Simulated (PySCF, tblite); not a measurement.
# C₄H₁₄GeN₂: geometry, infrared bands and NMR shifts

What infrared bands and NMR shifts should C₄H₁₄GeN₂ (`CC(C)N[N](C)[GeH3]`) show?

The runs use tblite 0.8.0 and PySCF 2.14.0, with density-fitted response routines of our own; the level of theory stands in each step. All values are computed, except where a source is named. Atoms are numbered from 0 throughout.

## Step 1: The starting structure

21 atoms, charge 0, multiplicity 1; geometry from: force field or distance geometry start.

Bonds of the start (Å): C0–C1 1.52, C1–C2 1.53, C1–N3 1.47, N3–N4 1.41, N4–C5 1.46, N4–Ge6 1.88, C0–H7 1.11, C0–H8 1.11, C0–H9 1.11, C1–H10 1.10, C2–H11 1.12, C2–H12 1.10, C2–H13 1.12, N3–H14 1.06, C5–H15 1.10, C5–H16 1.12, C5–H17 1.11, Ge6–H18 1.54, Ge6–H19 1.56, Ge6–H20 1.55.

## Step 2: Geometry optimisation with GFN2-xTB

What the job is given:

```
{"job": {"kind": "relax", "xc": "GFN2-xTB", "basis": "xTB"}, "charge": 0, "multiplicity": 1}
C     -1.794400     1.621800     0.548600
C     -1.000600     0.649000    -0.313300
C     -1.914200    -0.400000    -0.948100
N      0.032600     0.011900     0.523100
N      0.969400    -0.641500    -0.305900
C      1.453200    -1.878500     0.307300
Ge     2.431300     0.526900    -0.500000
H     -2.547100     2.157800    -0.072500
H     -2.323800     1.085600     1.369900
H     -1.128500     2.381100     1.000500
H     -0.513300     1.231200    -1.115900
H     -2.453800    -0.994900    -0.173500
H     -1.343000    -1.084400    -1.585400
H     -2.675600     0.109500    -1.590900
H     -0.449300    -0.673500     1.166800
H      2.243200    -2.339400    -0.310500
H      1.869000    -1.679200     1.329500
H      0.626200    -2.616800     0.388200
H      3.512100    -0.135500    -1.380900
H      3.032700     0.831500     0.907400
H      1.965100     1.854300    -1.151700
```

On the command line:

```console
$ OMP_NUM_THREADS=1 python probes_run.py task.json out
```

One launch serves the whole session: the jobs run in the order shown.

What it wrote:

```text
step      E/eV     max force
  0    -637.54462    2.019
  1    -637.70058    0.557
  2    -637.74676    0.468
  3    -637.77095    0.356
  4    -637.78435    0.260
  5    -637.79180    0.174
  6    -637.79563    0.149
  7    -637.79897    0.134
  8    -637.80221    0.156
  9    -637.80561    0.172
 10    -637.80923    0.173
 11    -637.81367    0.176
 12    -637.81898    0.190
 13    -637.82449    0.162
 14    -637.82969    0.147
 15    -637.83459    0.157
 16    -637.83912    0.186
 17    -637.84352    0.206
 18    -637.84757    0.165
 19    -637.85077    0.128
 20    -637.85311    0.097
 21    -637.85497    0.086
 22    -637.85661    0.101
 23    -637.85807    0.098
 24    -637.85940    0.081
 25    -637.86074    0.090
 26    -637.86224    0.115
 27    -637.86400    0.112
 28    -637.86607    0.113
 29    -637.86845    0.103
 30    -637.87110    0.135
 31    -637.87400    0.147
 32    -637.87733    0.144
 33    -637.88119    0.132
 34    -637.88518    0.121
 35    -637.88858    0.121
 36    -637.89107    0.112
 37    -637.89280    0.098
 38    -637.89377    0.105
 39    -637.89463    0.123
 40    -637.89534    0.061
 41    -637.89626    0.070
 42    -637.89689    0.075
 43    -637.89783    0.070
 44    -637.89848    0.050
 45    -637.89922    0.063
 46    -637.90017    0.099
 47    -637.90150    0.116
 48    -637.90293    0.101
 49    -637.90424    0.083
 50    -637.90560    0.109
 51    -637.90740    0.163
 52    -637.90953    0.161
 53    -637.91132    0.096
 54    -637.91256    0.095
 55    -637.91365    0.086
 56    -637.91502    0.111
 57    -637.91671    0.115
 58    -637.91835    0.083
 59    -637.91972    0.081
 60    -637.92087    0.082
 61    -637.92180    0.082
 62    -637.92239    0.051
 63    -637.92274    0.050
 64    -637.92302    0.044
 65    -637.92340    0.049
 66    -637.92364    0.040
 67    -637.92387    0.037
 68    -637.92403    0.031
 69    -637.92422    0.038
 70    -637.92442    0.038
 71    -637.92460    0.027
 72    -637.92472    0.023
 73    -637.92484    0.029
 74    -637.92497    0.039
 75    -637.92510    0.034
 76    -637.92522    0.022
 77    -637.92533    0.023
 78    -637.92546    0.036
 79    -637.92563    0.051
 80    -637.92584    0.050
 81    -637.92603    0.033
 82    -637.92620    0.028
 83    -637.92635    0.035
 84    -637.92648    0.029
 85    -637.92658    0.019
 86    -637.92666    0.015
 87    -637.92672    0.026
 88    -637.92679    0.028
 89    -637.92684    0.017
 90    -637.92687    0.013
 91    -637.92690    0.013
 92    -637.92694    0.022
 93    -637.92698    0.020
 94    -637.92701    0.013
 95    -637.92704    0.013
 96    -637.92707    0.017
 97    -637.92712    0.024
 98    -637.92717    0.020
 99    -637.92722    0.016
100    -637.92726    0.012
101    -637.92730    0.018
102    -637.92735    0.018
103    -637.92739    0.017
104    -637.92744    0.014
105    -637.92751    0.026
106    -637.92762    0.046
107    -637.92781    0.061
108    -637.92805    0.055
109    -637.92825    0.028
110    -637.92837    0.026
111    -637.92846    0.026
112    -637.92860    0.038
113    -637.92878    0.036
114    -637.92894    0.025
115    -637.92906    0.028
116    -637.92920    0.029
117    -637.92942    0.043
118    -637.92973    0.046
119    -637.93001    0.030
120    -637.93013    0.030
121    -637.93016    0.032
122    -637.93024    0.018
123    -637.93028    0.014
124    -637.93037    0.014
125    -637.93044    0.021
126    -637.93051    0.024
127    -637.93058    0.025
128    -637.93069    0.019
129    -637.93080    0.019
130    -637.93086    0.020
131    -637.93090    0.014
132    -637.93095    0.012
133    -637.93101    0.015
134    -637.93110    0.022
135    -637.93123    0.028
136    -637.93140    0.031
137    -637.93161    0.030
138    -637.93177    0.039
139    -637.93198    0.043
140    -637.93223    0.032
141    -637.93283    0.050
142    -637.93310    0.042
143    -637.93345    0.036
144    -637.93377    0.058
145    -637.93404    0.028
146    -637.93424    0.030
147    -637.93464    0.037
148    -637.93476    0.023
149    -637.93488    0.022
150    -637.93498    0.023
151    -637.93513    0.026
152    -637.93531    0.037
153    -637.93556    0.036
154    -637.93579    0.053
155    -637.93604    0.068
156    -637.93634    0.063
157    -637.93682    0.045
158    -637.93720    0.071
159    -637.93770    0.062
160    -637.93837    0.056
161    -637.93898    0.040
162    -637.93916    0.063
163    -637.93938    0.053
164    -637.93980    0.037
165    -637.94012    0.032
166    -637.94091    0.040
167    -637.94131    0.046
168    -637.94179    0.053
169    -637.94222    0.048
170    -637.94247    0.024
171    -637.94260    0.025
172    -637.94274    0.024
173    -637.94293    0.024
174    -637.94309    0.022
175    -637.94322    0.024
176    -637.94333    0.023
177    -637.94347    0.023
178    -637.94369    0.026
179    -637.94388    0.028
180    -637.94406    0.028
181    -637.94427    0.029
182    -637.94452    0.032
183    -637.94479    0.028
184    -637.94502    0.028
185    -637.94525    0.036
186    -637.94551    0.047
187    -637.94583    0.053
188    -637.94616    0.039
189    -637.94645    0.024
190    -637.94656    0.033
191    -637.94667    0.029
192    -637.94680    0.023
193    -637.94693    0.018
194    -637.94701    0.017
195    -637.94706    0.016
196    -637.94710    0.015
197    -637.94712    0.009
```

The steps of the relaxation: (not every step is listed)

```
step  energy from step 0 (eV)  largest force (eV/Å)
   0                   0.0000                2.0186
   1                  -0.1560                0.5574
   2                  -0.2021                0.4677
   3                  -0.2263                0.3560
   4                  -0.2397                0.2603
   5                  -0.2472                0.1736
   6                  -0.2510                0.1490
   7                  -0.2544                0.1337
   8                  -0.2576                0.1564
  26                  -0.3176                0.1152
  44                  -0.3539                0.0504
  62                  -0.3778                0.0514
  80                  -0.3812                0.0500
  98                  -0.3826                0.0195
 116                  -0.3846                0.0290
 134                  -0.3865                0.0223
 152                  -0.3907                0.0372
 170                  -0.3978                0.0244
 188                  -0.4015                0.0387
 192                  -0.4022                0.0226
 193                  -0.4023                0.0181
 194                  -0.4024                0.0169
 195                  -0.4024                0.0161
 196                  -0.4025                0.0149
 197                  -0.4025                0.0088
```

Distances of close pairs at the start and the end, largest changes first:

```
   bond  before (Å)  after (Å)  change (Å)
Ge6–H20       1.550      1.489      -0.061
 N4–Ge6       1.881      1.825      -0.057
Ge6–H19       1.561      1.508      -0.052
Ge6–H18       1.544      1.499      -0.045
 N3–H14       1.057      1.021      -0.035
 C2–H13       1.119      1.087      -0.032
  C0–H8       1.115      1.087      -0.027
 C2–H11       1.116      1.089      -0.027
```

The end geometry stands in the next job.

## Step 3: Vibrational analysis with GFN2-xTB

What the job is given:

```
{"job": {"kind": "ir", "xc": "GFN2-xTB", "basis": "xTB"}, "charge": 0, "multiplicity": 1}
C     -1.702165     1.728636     0.077308
C     -1.086177     0.393187    -0.342486
C     -2.099208    -0.738263    -0.155834
N      0.145239     0.206180     0.424470
N      1.237962    -0.315655    -0.309419
C      1.239085    -1.743676    -0.534289
Ge     2.704060     0.691921     0.096502
H     -2.586018     1.946550    -0.516414
H     -1.984060     1.695023     1.127025
H     -0.976867     2.525629    -0.058514
H     -0.789027     0.454485    -1.394822
H     -2.405194    -0.797629     0.887861
H     -1.679963    -1.698011    -0.448236
H     -2.983209    -0.553173    -0.761159
H     -0.041274    -0.360559     1.253506
H      2.211730    -2.022285    -0.937082
H      1.066373    -2.313831     0.388932
H      0.471282    -2.021615    -1.262563
H      3.854826     0.189047    -0.721567
H      3.086915     0.672826     1.555104
H      2.306769     2.078155    -0.275511
```

What it wrote:

```text
mode    cm-1     km/mol
  1      37.6      0.17
  2      69.2      0.70
  3      98.7      1.46
  4     135.6      3.21
  5     178.3      0.13
  6     185.1      2.19
  7     211.6      0.29
  8     242.1      1.48
  9     280.1      3.54
 10     321.9      3.55
 11     359.0      3.16
 12     414.5      5.88
 13     457.9      5.41
 14     527.0     98.20
 15     569.2    108.76
 16     624.2     39.22
 17     759.4    279.47
 18     785.4     58.85
 19     807.9    218.67
 20     850.9    153.26
 21     902.9     25.84
 22     938.8      1.21
 23     955.4      6.02
 24     967.5      0.94
 25    1010.9     17.99
 26    1099.5      2.48
 27    1131.4     25.17
 28    1139.4      5.59
 29    1154.0     10.51
 30    1174.0     19.35
 31    1195.6      5.56
 32    1287.8      8.29
 33    1309.7      9.52
 34    1395.1     17.58
 35    1396.2      9.30
 36    1409.6      0.67
 37    1413.1      3.14
 38    1475.8      2.25
 39    1485.0      1.19
 40    1493.0      0.92
 41    1499.9      1.37
 42    1504.8      1.83
 43    1509.5      8.75
 44    1907.5    288.63
 45    2003.1    443.75
 46    2089.5    412.45
 47    2869.2     79.17
 48    2938.3     43.52
 49    2940.6     53.37
 50    3004.6     32.24
 51    3017.1     32.91
 52    3033.5     13.00
 53    3037.1     43.30
 54    3040.7     36.90
 55    3041.7     60.33
 56    3052.8     27.31
 57    3234.8     27.68
```

Which atoms move in the most intense modes:

```
cm⁻¹  km/mol                         atoms
 527    98.2  H19 52 %, H18 15 %, H20 14 %
 569   108.8  H18 36 %, H20 36 %, H19 13 %
 759   279.5  H20 42 %, H18 37 %, H19 16 %
 808   218.7  H18 49 %, H19 22 %, H20 12 %
 851   153.3            H19 46 %, H20 43 %
1908   288.6            H19 85 %, H18 11 %
2003   443.8            H18 76 %, H19 13 %
2090   412.4            H20 87 %, H18 11 %
```

## Step 4: Shielding tensors: PBE0/pcSseg-1

Same as in step 3 but for these lines:

```diff
@@ -1,2 +1,2 @@
-{"job": {"kind": "ir", "xc": "GFN2-xTB", "basis": "xTB"}, "charge": 0, "multiplicity": 1}
+{"job": {"kind": "nmr", "xc": "PBE0", "basis": "pcSseg-1"}, "charge": 0, "multiplicity": 1}
 C     -1.702165     1.728636     0.077308
```

With the program's defaults for keys left out, this is: GIAO PBE0/pcSseg-1 NMR shielding, non-relativistic, gas phase.

What it wrote:

```text
coarse grid: 72984 points
cycle   1  E = -2346.3886385128  dE = -1.127e-01  |g| = 9.182e-01  |ddm| = 3.983e+00
cycle   2  E = -2346.3700267348  dE =  1.861e-02  |g| = 9.179e-01  |ddm| = 1.061e+00
cycle   3  E = -2346.4660838575  dE = -9.606e-02  |g| = 1.184e-01  |ddm| = 6.445e-01
cycle   4  E = -2346.4680973221  dE = -2.013e-03  |g| = 5.727e-02  |ddm| = 1.387e-01
cycle   5  E = -2346.4687641590  dE = -6.668e-04  |g| = 8.689e-03  |ddm| = 5.488e-02
cycle   6  E = -2346.4687799425  dE = -1.578e-05  |g| = 2.107e-03  |ddm| = 1.077e-02
cycle   7  E = -2346.4687808449  dE = -9.023e-07  |g| = 7.767e-04  |ddm| = 2.317e-03
final grid: 155064 points
cycle   8  E = -2346.4688613272  dE = -3.323e-08  |g| = 9.817e-04  |ddm| = 2.866e-03
cycle   9  E = -2346.4688611132  dE =  2.139e-07  |g| = 1.418e-03  |ddm| = 1.881e-03
cycle  10  E = -2346.4688615333  dE = -4.201e-07  |g| = 9.501e-05  |ddm| = 1.111e-03
cycle  11  E = -2346.4688615353  dE = -1.936e-09  |g| = 1.609e-05  |ddm| = 9.076e-05
cycle  12  E = -2346.4688615353  dE = -3.547e-11  |g| = 5.728e-06  |ddm| = 1.772e-05
converged SCF energy = -2346.4688615353

GIAO shielding tensors (ppm)
atom      isotropic    diamagn.    paramagn.     s11        s22        s33       span
  0 C      158.710     246.811     -88.100    135.307    156.096    184.728     49.421
  1 C      128.269     243.253    -114.984    102.401    118.201    164.206     61.806
  2 C      158.609     249.483     -90.874    139.631    149.802    186.395     46.764
  3 N      134.529     321.943    -187.414    101.059    128.420    174.108     73.049
  4 N      193.414     324.941    -131.526    132.755    145.294    302.194    169.438
  5 C      141.400     245.131    -103.731    111.685    130.736    181.778     70.093
  6 Ge    1453.528    2756.295   -1302.768   1318.436   1385.496   1656.651    338.215
  7 H       30.848      29.770       1.079     26.375     28.319     37.851     11.476
  8 H       30.875      30.811       0.065     28.137     28.980     35.509      7.372
  9 H       30.166      30.738      -0.572     25.643     29.252     35.603      9.960
 10 H       28.766      33.068      -4.302     26.527     29.270     30.501      3.974
 11 H       30.927      31.637      -0.709     28.482     28.807     35.493      7.011
 12 H       30.206      32.076      -1.870     25.479     30.159     34.979      9.500
 13 H       30.478      30.140       0.338     25.961     27.886     37.588     11.627
 14 H       30.477      37.329      -6.852     23.378     32.364     35.689     12.311
 15 H       28.900      29.950      -1.050     23.570     27.409     35.720     12.150
 16 H       29.350      30.722      -1.372     25.760     27.152     35.140      9.380
 17 H       28.232      30.976      -2.744     23.801     26.747     34.150     10.349
 18 H       27.364      29.530      -2.166     20.342     22.751     39.000     18.657
 19 H       27.186      29.523      -2.337     20.594     22.861     38.104     17.510
 20 H       27.381      30.170      -2.789     19.952     24.332     37.860     17.908
```

Run time: 41 s. Hardware: 1 thread of Arm Neoverse V1, shared host; peak memory 1 GiB.

Shifts follow as δ = σ(reference) − σ, with reference shieldings (ppm) from runs at the same level and on the same kind of geometry: 1H TMS 31.72, 13C TMS 186.9, 15N NH3 267.7, 73Ge GeMe4 1331. The references are single molecules in the gas phase, so shifts against H2O, NH3, PH3, H3PO4 or CFCl3 are not on the usual liquid scales and can be off by tens of ppm. Atoms listed in one row are averaged.

```
                    atoms                              environment  σ (ppm)  δ (ppm)
                       C1                       sp3 CH bonded to N    128.3     58.7
                       C5                methyl carbon bonded to N    141.4     45.5
                   C0, C2                            methyl carbon    158.7     28.3
            H18, H19, H20      hydrogen on a germanium bonded to N    27.31     4.41
                      H10        hydrogen on an sp3 CH bonded to N    28.77     2.95
            H15, H16, H17  hydrogen on a methyl carbon bonded to N    28.83     2.89
                      H14    hydrogen on a nitrogen bonded to C, N    30.48     1.24
H7, H8, H9, H11, H12, H13              hydrogen on a methyl carbon    30.58     1.13
                       N3               nitrogen bonded to C, N, H    134.5    133.2
                       N4              nitrogen bonded to C, Ge, N    193.4     74.3
                      Ge6               germanium bonded to N, 3 H     1454     -123
```

Charges from the same density, by scheme (e):

```
 atoms  Mulliken    IAO  Hirshfeld  ESP fit
C0, C2     -0.21  -0.43      -0.13    -0.63
    C1     -0.15   0.00       0.02     0.73
    N3     -0.30  -0.33      -0.11    -0.74
    N4     -0.71  -0.40      -0.14    -0.07
    C5     -0.04  -0.31      -0.08    -0.43
   Ge6      0.51   0.63       0.33     0.32
```

Mayer bond orders: C0–C1 1.03, C1–C2 1.03, C1–N3 0.90, N3–N4 0.98, N4–C5 0.94, N4–Ge6 0.81.

## Step 5: Outcome

| quantity | value |
| --- | --- |
| strongest single infrared mode (GFN2-xTB) | 2003 cm⁻¹, 444 km/mol |
| zero-point energy (GFN2-xTB) | 108.6 kcal/mol |
| 13C shifts against TMS (PBE0/pcSseg-1, means over atoms taken as alike) | 58.7, 45.5, 28.3 ppm |
| 1H shifts against TMS (PBE0/pcSseg-1, means over atoms taken as alike) | 4.41, 2.95, 2.89, 1.24, 1.13 ppm |
| 15N shifts against NH3 (PBE0/pcSseg-1) | 133.2, 74.3 ppm |
| 73Ge shifts against GeMe4 (PBE0/pcSseg-1) | -123 ppm |

**Reading.** Relaxing lowered the energy by 0.403 eV in 197 steps; the close pair that moved most is Ge6–H20, from 1.550 to 1.489 Å. All 57 modes are real, so the xTB geometry is a minimum. The strongest single mode, at 2003 cm⁻¹, moves mainly H18. GFN2-xTB is a fitted tight-binding method: band positions and strengths are rough. Its intensities can rank the bands wrongly. C1 (sp3 CH bonded to N) lies farthest downfield among carbon, at 58.7 ppm; pulled downfield by the heteroatom. At PBE0/pcSseg-1: The largest span, 338 ppm, is at Ge6, where the paramagnetic term is -1303 ppm. Spin-orbit coupling is left out, which matters for shieldings and couplings at and beside the heavy atoms.
